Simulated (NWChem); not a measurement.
System: 1-butanol (C₄H₁₀O); SMILES CCCCO

```xyz
15

C      0.3373    -2.5111     0.0000
C     -0.5080    -1.2329    -0.0016
C      0.3407     0.0444     0.0003
C     -0.4956     1.3176    -0.0006
O      0.3932     2.4296     0.0008
H      0.9856    -2.5576    -0.8835
H     -0.2934    -3.4075    -0.0010
H      0.9825    -2.5575     0.8858
H     -1.1708    -1.2334     0.8757
H     -1.1671    -1.2332    -0.8816
H      0.9959     0.0604     0.8815
H      0.9988     0.0610    -0.8788
H     -1.1521     1.3327     0.8863
H     -1.1498     1.3330    -0.8892
H     -0.1398     3.2388     0.0025
```
Atoms are numbered in this order, from 1.

Computed with NWChem. Pople sets run with spherical d functions. Geometry: optimised at B3LYP/6-31G* (spherical d). Isotropic polarisability at PBE0/6-31+G*. A Cauchy series cut after its second term is a line in ω².

```csv
row,ω² (10⁻³ Ha²),α (bohr³)
static,0.00,52.32
1065 nm,1.83,52.67
589 nm,5.98,withheld
400 nm,12.97,54.99
```

**Question.** Fit a straight line of the last column on the one before it, predict the withheld value, and compare with the run.

**Answer.** 
1. Means of the 3 shown rows: x = 4.933, y = 53.327. Slope Σ(x − x̄)(y − ȳ)/Σ(x − x̄)² = 20.37/98.56 = 0.2067; intercept 52.307.
2. The shown rows scatter about the line by 0.012 (root mean square); the largest residual is -0.02, at 1065 nm.
3. At x = 5.98 (589 nm; inside the shown range) the line gives 53.54.
4. The run gives 53.50, -0.04 from the line. The intercept estimates α(0), and the slope, 207 bohr³/Ha², the next Cauchy moment.
